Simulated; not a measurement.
# DyGaH4: one candidate of a structure search

Aim: relax a trial structure of DyGaH4 and see where it ends.

Computed with an electronic-structure code (DFT PBE, scalar-relativistic, plane waves, PAW; 4f electrons in the core of a trivalent norm-conserving potential, unless a step's input says otherwise).

### Step 1. The system as given

Symmetry: P4/mmm, No. 123, tetragonal system. Conventional cell: a = 3.710 Å, b = 3.710 Å, c = 5.345 Å, α = 90.00°, β = 90.00°, γ = 90.00°. Dy (site symmetry 4/mmm) is surrounded by 12 H at 2.62 to 2.83 Å and 2 Ga at 2.67 Å. Around Ga (site symmetry 4/mmm) lie 4 H at 2.62 Å and 2 Dy at 2.67 Å. H (site symmetry 4mm) is surrounded by 1 H at 1.06 Å. H (site symmetry 4/mmm) has 2 H at 1.06 Å in its first shell of neighbours. H (site symmetry 4/mmm) has 2 H at 1.62 Å in its first shell of neighbours.

Structure file:

```cif
data_structure
_symmetry_space_group_name_H-M 'P4/mmm'
_symmetry_Int_Tables_number 123
_cell_length_a 3.7098
_cell_length_b 3.7098
_cell_length_c 5.3448
_cell_angle_alpha 90.000
_cell_angle_beta 90.000
_cell_angle_gamma 90.000
_cell_volume 73.56
loop_
_atom_site_label
_atom_site_type_symbol
_atom_site_symmetry_multiplicity
_atom_site_Wyckoff_symbol
_atom_site_fract_x
_atom_site_fract_y
_atom_site_fract_z
_atom_site_occupancy
Dy1 Dy 1 d 0.50000 0.50000 0.50000 1
Ga1 Ga 1 c 0.50000 0.50000 0.00000 1
H1 H 2 g 0.00000 0.00000 0.69743 1
H2 H 1 b 0.00000 0.00000 0.50000 1
H3 H 1 a 0.00000 0.00000 0.00000 1
```

Recipe of the guess: random cell by space group and Wyckoff sites (P4/mmm, No. 123). Its size is a rough estimate.

### Step 2. Probe: one point on a coarse mesh

Contents of input.yaml:

```yaml
crystal:
  lattice:
    - [3.70984957, 0.0, 0.0]
    - [0.0, 3.70984957, 0.0]
    - [0.0, 0.0, 5.34477221]
  atoms:
    - { symbol: Dy, position: [0.5, 0.5, 0.5] }
    - { symbol: Ga, position: [0.5, 0.5, 0.0] }
    - { symbol: H, position: [0.0, 0.0, 0.69743121] }
    - { symbol: H, position: [0.0, 0.0, 0.30256879] }
    - { symbol: H, position: [0.0, 0.0, 0.5] }
    - { symbol: H, position: [0.0, 0.0, 0.0] }
basis:
  ecutwfc: 630
kpoints:
  mp_grid: { grid: [6, 6, 4] }
hamiltonian:
  xc: pbe
  pseudopotentials:
    kind: paw
    paw: { Dy: "pseudopotentials/pbe/nc/lanthanide_3plus/Dy.nc.paw" }
scf:
  occupations: { method: gaussian, width: 0.1 }
  lower_state_search: "off"
output:
  forces: true
  stress: true
  eigenvalues: true
```

Launch:

```bash
dft run input.yaml --threads 1 --pin off --max-ram 2560MiB --backend cpu --events-out ev --progress --plain --runs-dir out
```

What it wrote, shortened:

```text
Warning: RAYON_NUM_THREADS=1 ignored (pool sized by the plan → 1); use --threads N
Dy: read from a norm-conserving record beside PAW files; such a site has no one-centre terms, and under a hybrid no exact exchange with its core (scaled_semilocal), whatever hamiltonian.pseudopotentials.frozen_core_exchange says
[...]
Pseudopotentials: kind: paw
Pseudopotential: Dy, nc, valence charge 11, recommended cutoff 625.861884 eV (normal), <dir>
Pseudopotential: Ga, paw, valence charge 13, recommended cutoff 420 eV (normal), Ga.paw
Pseudopotential: H, paw, valence charge 1, recommended cutoff 420 eV (normal), H.paw
Functional definition: PBE
[...]
Crystal: 6 atoms, lattice volume = 73.560 Å³
[...]
  atom   1  Dy     0.00000000    -0.00000000    -0.00000000
  atom   2  Ga     0.00000000    -0.00000000    -0.00000000
  atom   3  H      0.00000000     0.00000000     0.65623547
  atom   4  H     -0.00000000     0.00000000    -0.65623547
  atom   5  H      0.00000000     0.00000000     0.00000000
  atom   6  H     -0.00000000     0.00000000     0.00000000
[...]
--- Stress (GPa, compression-positive) ---
      -10.377747       0.000000      -0.000000
        0.000000     -10.377747      -0.000000
       -0.000000      -0.000000      20.009933
  P = ⅓ Tr σ = -0.2485 GPa (-2.485 kbar)
--- Band table (eV; the first three rows and the last of 30) ---
  k-point 0: bands = ["-41.0952", "-16.9989", "-16.7615", "-16.7615", "-7.9369", "-7.8401", "-7.8401", "-7.8194", "-7.7786", "-3.1039", "0.2147", "3.4548", "6.3762", "6.8328", "9.6759", "9.6759", "9.9683", "10.0014", "10.2602", "10.2602"]
[...]
```

It took 8.8 s on 1 thread of Intel Xeon at 2.50GHz (Skylake/Cascade Lake), shared host; peak memory 0.38 GiB.

Read-out: pressure -0.2 GPa, largest force 0.66 eV/Å, gap on this mesh none (metal). A cheap, loose relaxation comes first.

### Step 3. A loose first relaxation

input.yaml: that of step 2 with these lines changed.

```diff
@@ -28 +28,6 @@
   eigenvalues: true
+relax:
+  adjacent_minimum: "off"
+  f_tol: 0.04
+  max_steps: 70
+  cell: { stress_tol: 0.4 }
```

Launch:

```bash
dft run input.yaml --threads 1 --pin off --max-ram 2560MiB --backend cpu --events-out ev --progress --plain --runs-dir out
```

What it wrote:

```text
Warning: RAYON_NUM_THREADS=1 ignored (pool sized by the plan → 1); use --threads N
Dy: read from a norm-conserving record beside PAW files; such a site has no one-centre terms, and under a hybrid no exact exchange with its core (scaled_semilocal), whatever hamiltonian.pseudopotentials.frozen_core_exchange says
Engine: dft, x86_64-unknown-linux-gnu
Pseudopotentials: kind: paw
Pseudopotential: Dy, nc, valence charge 11, recommended cutoff 625.861884 eV (normal), <dir>
Pseudopotential: Ga, paw, valence charge 13, recommended cutoff 420 eV (normal), Ga.paw
Pseudopotential: H, paw, valence charge 1, recommended cutoff 420 eV (normal), H.paw
Functional definition: PBE
  parameter kappa = 0.804
  parameter beta = 0.06672455060314922
  exchange = pbe_x(kappa = kappa, mu = beta*pi^2/3)
  correlation = pbe_c(beta = beta)
Crystal: 6 atoms, lattice volume = 73.560 Å³
Basis set: ecut = 630 eV, 2661 PW (Γ), exchange–correlation on 64×64×90 points (8 copies of the dense FFT grid, shifted against one another)
Bands: 20, of which v1, the nominal top of the filled ones, is band 14 counted from 1 (13 counted from 0)
Symmetry: 16 space group operations
Space group: P4/mmm (ITA 123), of the structure as read, at distance tolerance 4.2e-5 Å
k-points: 30 of 144
Non-local potential: Dy, projectors of the file, l = 0: 2, l = 1: 2, l = 2: 2, l = 3: 1
Non-local potential: Ga, projectors of the file, l = 0: 2, l = 1: 2, l = 2: 3, l = 3: 1
Non-local potential: H, projectors of the file, l = 0: 2, l = 1: 1
PAW form: soft (Blöchl's): semilocal exchange-correlation on the pseudo side does not see the compensation charge
PAW one-centre angular grid: Ga, 590 points (default); XC on 64 Gauss nodes
PAW one-centre angular grid: H, 110 points (default); XC on 64 Gauss nodes
Initial density: superposition of atomic densities (chi_scale 0.1, normalization cell), built separately for each of the 2 bonded fragments (scf.initial_density.interfragment_charge_transfer: auto; true builds it for the cell as a whole; a typed value also counts as a typed key of the start: scf.initial_density.chi_scale says what that changes, if anything)
Initial wavefunctions: pseudopotential atomic-orbital guess
Functional: x = pbe(κ = 0.804, μ = 0.2195149727645171), c = pbe(β = 0.06672455060314922)
SCF iter   1: F=—  HF=-5024.497983 eV  |F-HF|=—  |Δ(HF+E_count)|=         —  Δρ=5.04e-2  dr2=2.26e0  ethr=3.10e-3  ⟨swp⟩=6.0  Hψ=3233  notcnv=0
preconditioner: auto → Kerker (q_TF=auto, 2.323 Å⁻¹)  [metal: Δε(μ)=0.027 eV  Ē_g=10.272 eV  σ=0.100 eV  W_gap=0.15  n_scr=14 (ndim 8)  ℏωp=19.4 eV  f_vac=0.000  D(μ)=2.29/eV (n_scr^D=16)]
SCF iter   2: F=—  HF=-5023.985583 eV  |F-HF|=—  |Δ(HF+E_count)|=   5.12e-1  Δρ=2.09e-2  dr2=5.08e-1  ethr=3.10e-3  ⟨swp⟩=2.9  Hψ=1331  notcnv=0  defer=30
SCF iter   3: F=—  HF=-5023.848149 eV  |F-HF|=—  |Δ(HF+E_count)|=   1.37e-1  Δρ=1.10e-2  dr2=1.23e-1  ethr=1.81e-3  ⟨swp⟩=3.0  Hψ=1323  notcnv=0  defer=30
SCF iter   4: F=—  HF=-5023.808160 eV  |F-HF|=—  |Δ(HF+E_count)|=   4.00e-2  Δρ=3.74e-3  dr2=1.01e-2  ethr=4.40e-4  ⟨swp⟩=3.0  Hψ=1231  notcnv=0  defer=35
SCF iter   5: F=—  HF=-5023.808998 eV  |F-HF|=—  |Δ(HF+E_count)|=   8.38e-4  Δρ=8.61e-4  dr2=5.82e-4  ethr=3.60e-5  ⟨swp⟩=3.1  Hψ=1275  notcnv=0  defer=35
SCF iter   6: F=—  HF=-5023.808884 eV  |F-HF|=—  |Δ(HF+E_count)|=   1.14e-4  Δρ=2.01e-4  dr2=3.50e-5  ethr=2.08e-6  ⟨swp⟩=2.8  Hψ=1016  notcnv=0  defer=35
SCF iter   7: F=—  HF=-5023.808896 eV  |F-HF|=—  |Δ(HF+E_count)|=   1.21e-5  Δρ=8.50e-5  dr2=5.47e-6  ethr=1.25e-7  ⟨swp⟩=2.6  Hψ=1039  notcnv=0  defer=35
SCF iter   8: F=—  HF=-5023.808898 eV  |F-HF|=—  |Δ(HF+E_count)|=   1.96e-6  Δρ=1.36e-5  dr2=1.45e-7  ethr=1.95e-8  ⟨swp⟩=2.7  Hψ=1014  notcnv=0  defer=35
SCF iter   9: F=-5023.808898 eV  HF=-5023.808898 eV  |F-HF|=1.95e-9  |Δ(HF+E_count)|=   9.36e-8  Δρ=4.99e-6  dr2=1.68e-8  ethr=3.57e-10  ⟨swp⟩=13.3  Hψ=3740  notcnv=0
SCF 1 converged in 9 iterations: F = -5023.808898 eV  dr2 = 1.68e-8
relax step   1: F+E_penalty+E_count = -5023.80889798 eV  Δ(F+E_penalty+E_count) = +0.000e0 eV  max|allowed force component| = 6.562e-1 eV/Å  Δτ_max = 0.0000 Å  P = -0.249 GPa  Ω = 73.560 Å³  (9 SCF iters, dr2 threshold 1.00e-7 eV, accepted)
Crystal: 6 atoms, lattice volume = 71.516 Å³
Basis set: ecut = 630 eV, 2559 PW (Γ), exchange–correlation on 64×64×90 points (8 copies of the dense FFT grid, shifted against one another)
Initial density: handed on by an earlier stage of this run
Initial wavefunctions: those handed on with the density
iter 1 solved again at ethr=4.69e-4 eV; its pass at ethr=3.10e-3 eV (dr2=1.31e-1 eV) is discarded
SCF iter   1: F=—  HF=-5024.486650 eV  |F-HF|=—  |Δ(HF+E_count)|=         —  Δρ=8.54e-3  dr2=1.33e-1  ethr=4.69e-4  ⟨swp⟩=1.5  Hψ=4874  notcnv=0
preconditioner: auto → Kerker (q_TF=auto, 2.334 Å⁻¹)  [metal: Δε(μ)=0.010 eV  Ē_g=11.826 eV  σ=0.100 eV  W_gap=0.06  n_scr=16 (ndim 8)  ℏωp=19.6 eV  f_vac=0.000  D(μ)=2.65/eV (n_scr^D=20)]
SCF iter   2: F=—  HF=-5024.467234 eV  |F-HF|=—  |Δ(HF+E_count)|=   1.94e-2  Δρ=4.55e-3  dr2=4.12e-2  ethr=4.69e-4  ⟨swp⟩=1.3  Hψ=623  notcnv=0
SCF iter   3: F=—  HF=-5024.460367 eV  |F-HF|=—  |Δ(HF+E_count)|=   6.87e-3  Δρ=1.10e-3  dr2=5.94e-4  ethr=1.47e-4  ⟨swp⟩=2.6  Hψ=925  notcnv=0
SCF iter   4: F=—  HF=-5024.460302 eV  |F-HF|=—  |Δ(HF+E_count)|=   6.45e-5  Δρ=5.73e-4  dr2=2.13e-4  ethr=2.12e-6  ⟨swp⟩=3.4  Hψ=1352  notcnv=0
SCF iter   5: F=—  HF=-5024.460280 eV  |F-HF|=—  |Δ(HF+E_count)|=   2.23e-5  Δρ=1.87e-4  dr2=6.82e-5  ethr=7.62e-7  ⟨swp⟩=2.6  Hψ=1000  notcnv=0
SCF iter   6: F=—  HF=-5024.460278 eV  |F-HF|=—  |Δ(HF+E_count)|=   1.99e-6  Δρ=7.39e-5  dr2=1.18e-5  ethr=2.44e-7  ⟨swp⟩=2.2  Hψ=837  notcnv=0
SCF iter   7: F=—  HF=-5024.460277 eV  |F-HF|=—  |Δ(HF+E_count)|=   9.98e-7  Δρ=1.62e-5  dr2=6.16e-7  ethr=4.21e-8  ⟨swp⟩=2.1  Hψ=817  notcnv=0
SCF iter   8: F=-5024.460277 eV  HF=-5024.460277 eV  |F-HF|=6.14e-9  |Δ(HF+E_count)|=   5.83e-8  Δρ=3.90e-6  dr2=1.44e-8  ethr=2.14e-9  ⟨swp⟩=10.7  Hψ=3699  notcnv=0
SCF 2 converged in 8 iterations: F = -5024.460277 eV  dr2 = 1.44e-8
relax step   2: F+E_penalty+E_count = -5024.46027709 eV  Δ(F+E_penalty+E_count) = -6.514e-1 eV  max|allowed force component| = 1.352e-1 eV/Å  Δτ_max = 0.0392 Å  P = -3.169 GPa  Ω = 71.516 Å³  energy of the carried Pulay correction = +6.089e-4 eV  (8 SCF iters, dr2 threshold 6.00e-7 eV, accepted)
Crystal: 6 atoms, lattice volume = 65.642 Å³
Basis set: ecut = 630 eV, 2327 PW (Γ), exchange–correlation on 64×64×90 points (8 copies of the dense FFT grid, shifted against one another)
iter 1 solved again at ethr=9.51e-4 eV; its pass at ethr=3.10e-3 eV (dr2=2.66e-1 eV) is discarded
SCF iter   1: F=—  HF=-5024.911694 eV  |F-HF|=—  |Δ(HF+E_count)|=         —  Δρ=1.03e-2  dr2=2.68e-1  ethr=9.51e-4  ⟨swp⟩=1.4  Hψ=5018  notcnv=0
preconditioner: auto → Kerker (q_TF=auto, 2.367 Å⁻¹)  [metal: Δε(μ)=0.022 eV  Ē_g=12.028 eV  σ=0.100 eV  W_gap=0.12  n_scr=16 (ndim 8)  ℏωp=20.5 eV  f_vac=0.000  D(μ)=3.67/eV (n_scr^D=36)]
SCF iter   2: F=—  HF=-5024.875418 eV  |F-HF|=—  |Δ(HF+E_count)|=   3.63e-2  Δρ=4.93e-3  dr2=5.12e-2  ethr=9.51e-4  ⟨swp⟩=2.7  Hψ=777  notcnv=0
SCF iter   3: F=—  HF=-5024.867120 eV  |F-HF|=—  |Δ(HF+E_count)|=   8.30e-3  Δρ=1.90e-3  dr2=2.61e-3  ethr=1.83e-4  ⟨swp⟩=2.1  Hψ=935  notcnv=0
SCF iter   4: F=—  HF=-5024.865787 eV  |F-HF|=—  |Δ(HF+E_count)|=   1.33e-3  Δρ=1.03e-3  dr2=6.07e-4  ethr=9.31e-6  ⟨swp⟩=3.1  Hψ=1299  notcnv=0
SCF iter   5: F=—  HF=-5024.865882 eV  |F-HF|=—  |Δ(HF+E_count)|=   9.48e-5  Δρ=2.98e-4  dr2=7.42e-5  ethr=2.17e-6  ⟨swp⟩=2.3  Hψ=942  notcnv=0
SCF iter   6: F=—  HF=-5024.865891 eV  |F-HF|=—  |Δ(HF+E_count)|=   9.16e-6  Δρ=7.12e-5  dr2=2.06e-6  ethr=2.65e-7  ⟨swp⟩=2.5  Hψ=1082  notcnv=0
SCF iter   7: F=-5024.865893 eV  HF=-5024.865893 eV  |F-HF|=1.38e-7  |Δ(HF+E_count)|=   1.61e-6  Δρ=2.33e-5  dr2=3.44e-7  ethr=2.14e-9  ⟨swp⟩=12.1  Hψ=4176  notcnv=0
SCF 3 converged in 7 iterations: F = -5024.865893 eV  dr2 = 3.44e-7
relax step   3: F+E_penalty+E_count = -5024.86589263 eV  Δ(F+E_penalty+E_count) = -4.056e-1 eV  max|allowed force component| = 2.954e-1 eV/Å  Δτ_max = 0.0087 Å  P = -1.275 GPa  Ω = 65.642 Å³  energy of the carried Pulay correction = +2.458e-3 eV  (7 SCF iters, dr2 threshold 6.00e-7 eV, accepted)
[... from here on, the SCF cycles and remarks between the steps are left out ...]
relax step   4: F+E_penalty+E_count = -5025.30082718 eV  Δ(F+E_penalty+E_count) = -4.349e-1 eV  max|allowed force component| = 7.327e-1 eV/Å  Δτ_max = 0.0420 Å  P = +1.277 GPa  Ω = 60.989 Å³  energy of the carried Pulay correction = +4.039e-3 eV  (9 SCF iters, dr2 threshold 6.00e-7 eV, accepted)
relax step   5: F+E_penalty+E_count = -5025.57195029 eV  Δ(F+E_penalty+E_count) = -2.711e-1 eV  max|allowed force component| = 3.658e-1 eV/Å  Δτ_max = 0.1020 Å  P = +4.291 GPa  Ω = 58.807 Å³  energy of the carried Pulay correction = +4.818e-3 eV  (8 SCF iters, dr2 threshold 6.00e-7 eV, accepted)
relax step   6: F+E_penalty+E_count = -5025.66449794 eV  Δ(F+E_penalty+E_count) = -9.255e-2 eV  max|allowed force component| = 2.043e-1 eV/Å  Δτ_max = 0.0830 Å  P = +2.401 GPa  Ω = 62.092 Å³  energy of the carried Pulay correction = +3.654e-3 eV  (7 SCF iters, dr2 threshold 6.00e-7 eV, accepted)
relax step   7: F+E_penalty+E_count = -5025.68239701 eV  Δ(F+E_penalty+E_count) = -1.790e-2 eV  max|allowed force component| = 5.179e-2 eV/Å  Δτ_max = 0.0019 Å  P = +0.394 GPa  Ω = 64.098 Å³  energy of the carried Pulay correction = +2.971e-3 eV  (7 SCF iters, dr2 threshold 6.00e-7 eV, accepted)
relax step   8: F+E_penalty+E_count = -5025.68713831 eV  Δ(F+E_penalty+E_count) = -4.741e-3 eV  max|allowed force component| = 1.742e-3 eV/Å  Δτ_max = 0.0095 Å  P = -0.227 GPa  Ω = 65.148 Å³  energy of the carried Pulay correction = +2.621e-3 eV  (6 SCF iters, dr2 threshold 6.00e-7 eV, accepted)
relax step   9: F+E_penalty+E_count = -5025.71676948 eV  Δ(F+E_penalty+E_count) = -2.963e-2 eV  max|allowed force component| = 1.120e-3 eV/Å  Δτ_max = 0.0000 Å  P = +0.205 GPa  Ω = 65.148 Å³  stress off target by 8.96e-1 GPa  SCF on the basis re-selected at this cell (its energy is not comparable with the rows above)  (6 SCF iters)
relax step  10: F+E_penalty+E_count = -5025.71878387 eV  Δ(F+E_penalty+E_count) = -2.014e-3 eV  max|allowed force component| = 4.140e-3 eV/Å  Δτ_max = 0.0088 Å  P = -0.002 GPa  Ω = 65.823 Å³  energy of the carried Pulay correction = -2.267e-4 eV  (5 SCF iters, dr2 threshold 6.00e-7 eV, accepted)
Basis set: ecut = 630 eV, 2371 PW (Γ), exchange–correlation on 54×54×120 points (8 copies of the dense FFT grid, shifted against one another)
iter 1 solved again at ethr=4.40e-8 eV; its pass at ethr=3.10e-3 eV (dr2=1.23e-5 eV) is discarded
SCF iter   1: F=—  HF=-5025.719032 eV  |F-HF|=—  |Δ(HF+E_count)|=         —  Δρ=3.67e-5  dr2=2.91e-7  ethr=4.40e-8  ⟨swp⟩=5.4  Hψ=5415  notcnv=0
preconditioner: auto → Kerker (q_TF=auto, 2.366 Å⁻¹)  [metal: Δε(μ)=0.068 eV  Ē_g=12.773 eV  σ=0.100 eV  W_gap=0.34  n_scr=16 (ndim 8)  ℏωp=20.5 eV  f_vac=0.000  D(μ)=3.53/eV (n_scr^D=38)]
SCF iter   2: F=—  HF=-5025.719038 eV  |F-HF|=—  |Δ(HF+E_count)|=   5.44e-6  Δρ=1.98e-5  dr2=1.39e-7  ethr=1.04e-9  ⟨swp⟩=2.6  Hψ=1070  notcnv=0
SCF iter   3: F=—  HF=-5025.719038 eV  |F-HF|=—  |Δ(HF+E_count)|=   6.52e-7  Δρ=3.46e-6  dr2=1.14e-8  ethr=4.95e-10  ⟨swp⟩=2.2  Hψ=983  notcnv=0
SCF iter   4: F=—  HF=-5025.719038 eV  |F-HF|=—  |Δ(HF+E_count)|=   1.27e-8  Δρ=3.29e-6  dr2=4.24e-9  ethr=1.37e-11  ⟨swp⟩=9.2  Hψ=3298  notcnv=0
SCF iter   5: F=-5025.719038 eV  HF=-5025.719038 eV  |F-HF|=4.17e-10  |Δ(HF+E_count)|=   1.16e-8  Δρ=7.26e-7  dr2=2.62e-10  ethr=1.37e-11  ⟨swp⟩=5.1  Hψ=2027  notcnv=0
SCF 11 converged in 5 iterations: F = -5025.719038 eV  dr2 = 2.62e-10
relax step  11: F+E_penalty+E_count = -5025.71903847 eV  Δ(F+E_penalty+E_count) = -2.546e-4 eV  max|allowed force component| = 4.133e-3 eV/Å  Δτ_max = 0.0000 Å  P = +0.005 GPa  Ω = 65.823 Å³  stress off target by 1.26e-1 GPa  SCF on the basis re-selected at this cell (its energy is not comparable with the rows above)  (5 SCF iters)
basis re-selected at this cell: Δ(F+E_penalty+E_count) = -2.546e-4 eV, ΔP = +0.007 GPa vs the last step (what re-selecting the basis moved, of the pressure what is left beyond the Pulay correction that the steps carried, after the strain that the cell walked since its last selection, with what the two solves' SCF thresholds leave and, on support functions, any second-order correction that the steps lacked; it is no measure of the basis error at this ecutwfc). The dense FFT grid was sized anew with the basis: this SCF ran on 27×27×60 points, the steps before it on 27×27×54, so part of this shift can come from that change (see relax.cell in the input reference). This SCF's stress stands 1.26e-1 GPa from its target on what of the cell is left free (relax.cell.stress_tol is 4.00e-1 GPa) and its largest allowed force component is 4.13e-3 eV/Å (relax.f_tol is 4.00e-2 eV/Å): within both
SCF converged after 5 iterations
Free energy (F): -5025.719038 eV
Harris-Foulkes:  -5025.719038 eV  (|F-HF|=4.17e-10)
Internal energy: -5025.701393 eV  (E = F + TS)
E sigma→0 (E₀):  -5025.710216 eV
Entropy (-TS):   -0.017646 eV (-2.941 meV/atom)
Fermi energy:    8.252186 eV
--- Per-component energies (eV) ---
  E_band       = -203.316831
  E_kinetic    = 457.998196
  E_local      = -2688.245389  (includes V_loc(G=0)·N_el)
  E_nonlocal   = 451.878269
  E_hartree    = 1144.833458
  E_xc         = -403.206365
  E_vxc        = -305.835559  (∫ρ·V_xc dr)
  E_paw        = -1987.774738  (= ΣΔE_a)
  E_vpaw       = -408.778699  (= ΣTr[D̂ρ^β])
  E_aug_tail   = -0.000072  (compensation charges beyond the density's cutoff)
  E_ewald      = -2001.184752
  E_smearing   = -0.017646  (= −TS)
  E_closure    = -0.000000  (closes the sum)
  Σ components = -5025.719038   (vs F -5025.719038, Δ=0.00e0)
--- Forces (eV/Å), atoms counted from 1 ---
  atom   1  Dy    -0.00000000     0.00000000     0.00000000
  atom   2  Ga    -0.00000000     0.00000000     0.00000000
  atom   3  H      0.00000000    -0.00000000     0.00413255
  atom   4  H     -0.00000000     0.00000000    -0.00413255
  atom   5  H      0.00000000     0.00000000     0.00000000
  atom   6  H      0.00000000    -0.00000000     0.00000000
  max |Σ_I F_I| component: 4.71e-30 eV/Å
--- Stress (GPa, compression-positive) ---
       -0.054797       0.000000      -0.000000
        0.000000      -0.054797       0.000000
       -0.000000       0.000000       0.125561
  P = ⅓ Tr σ = 0.0053 GPa (0.053 kbar)
--- Band table (eV; the first three rows and the last of 30) ---
  k-point 0: bands = ["-39.5110", "-15.4210", "-14.8863", "-14.8863", "-6.7315", "-6.7127", "-6.6009", "-6.6009", "-6.5698", "-3.1342", "-0.5851", "3.2803", "7.2239", "8.3154", "9.6113", "11.6930", "12.2844", "12.2844", "14.1232", "14.1232"]
  k-point 1: bands = ["-39.5110", "-15.4218", "-14.8864", "-14.8864", "-6.7315", "-6.7107", "-6.6008", "-6.6008", "-6.5698", "-3.0724", "-0.7551", "3.7708", "6.7888", "7.2249", "10.6999", "12.1390", "12.1390", "12.4471", "14.1862", "14.4776"]
  k-point 2: bands = ["-39.5110", "-15.4226", "-14.8864", "-14.8864", "-6.7315", "-6.7088", "-6.6007", "-6.6007", "-6.5698", "-3.0041", "-0.9200", "4.8085", "5.2795", "7.2259", "11.1093", "12.0216", "12.0216", "13.3935", "14.1863", "14.8547"]
  k-point 29: bands = ["-39.3433", "-15.8104", "-15.8104", "-15.1473", "-6.7352", "-6.6499", "-6.6499", "-6.6051", "-6.5154", "-2.4905", "4.5242", "5.8629", "7.0088", "7.1312", "7.1312", "9.1831", "9.8148", "9.8148", "12.0946", "12.0946"]
--- Relaxed structure (9 steps of the walk, 9 accepted, 2 SCFs on fresh bases) ---
  F+E_penalty+E_count = -5025.71903847 eV   max|allowed force component| = 4.133e-3 eV/Å   (the final SCF, on the basis selected at the relaxed cell)
  cell:  # Å, volume = 65.8226 Å³
    - [3.1521632947842395, 5.851068921515204e-33, -3.1120342466230236e-33]
    - [-2.877574879433707e-34, 3.1521632947842395, 9.80506995955189e-34]
    - [-7.431565713878072e-33, 1.4126142973748332e-33, 6.624570821440089]
  atoms:
    - { symbol: Dy, position: [0.5, 0.5, 0.5] }
    - { symbol: Ga, position: [0.5, 0.5, 4.327527055892514e-19] }
    - { symbol: H, position: [-7.41382187341499e-34, -4.136893950752783e-35, 0.6608717458417354] }
    - { symbol: H, position: [-3.919487814493761e-33, -4.62358735672369e-35, 0.3391282541582646] }
    - { symbol: H, position: [9.486642834166523e-34, -2.4253554730883926e-34, 0.5] }
    - { symbol: H, position: [3.694831826607538e-33, -4.185563291349868e-34, 4.327527055892513e-19] }
```

It took 2.1 min on 1 thread of Intel Xeon at 2.50GHz (Skylake/Cascade Lake), shared host; peak memory 0.41 GiB.

The steps of the relaxation:

| step | E - E(step 1) (eV/cell) | largest force component (eV/Å) | pressure (GPa) | volume (Å³) |
| --- | --- | --- | --- | --- |
| 1 | 0.0000 | 0.6562 | -0.25 | 73.56 |
| 2 | -0.6514 | 0.1352 | -3.17 | 71.52 |
| 3 | -1.0570 | 0.2954 | -1.27 | 65.64 |
| 4 | -1.4919 | 0.7327 | 1.28 | 60.99 |
| 5 | -1.7631 | 0.3658 | 4.29 | 58.81 |
| 6 | -1.8556 | 0.2043 | 2.40 | 62.09 |
| 7 | -1.8735 | 0.0518 | 0.39 | 64.10 |
| 8 | -1.8782 | 0.0017 | -0.23 | 65.15 |
| 9 | -1.9079 | 0.0011 | 0.21 | 65.15 |
| 10 | -1.9099 | 0.0041 | 0.00 | 65.82 |
| 11 | -1.9101 | 0.0041 | 0.01 | 65.82 |

Step 1 is the start. Steps 9, 11 each repeat the geometry before them on a plane-wave basis chosen anew, so the energy can jump there without any move.

|  | before | after | change |
| --- | --- | --- | --- |
| a (Å) | 3.710 | 3.152 | -15.0 % |
| b (Å) | 3.710 | 3.152 | -15.0 % |
| c (Å) | 5.345 | 6.625 | +23.9 % |
| volume (Å³/atom) | 12.26 | 10.97 | -10.5 % |
| shortest distance (Å) | 1.055 | 1.066 | +1.0 % |
| space group (0.01 Å) | P4/mmm | P4/mmm | same |

The run keeps the 16 symmetry operations of the start, so it could not have lowered the symmetry.

[end of part 1 of 3]
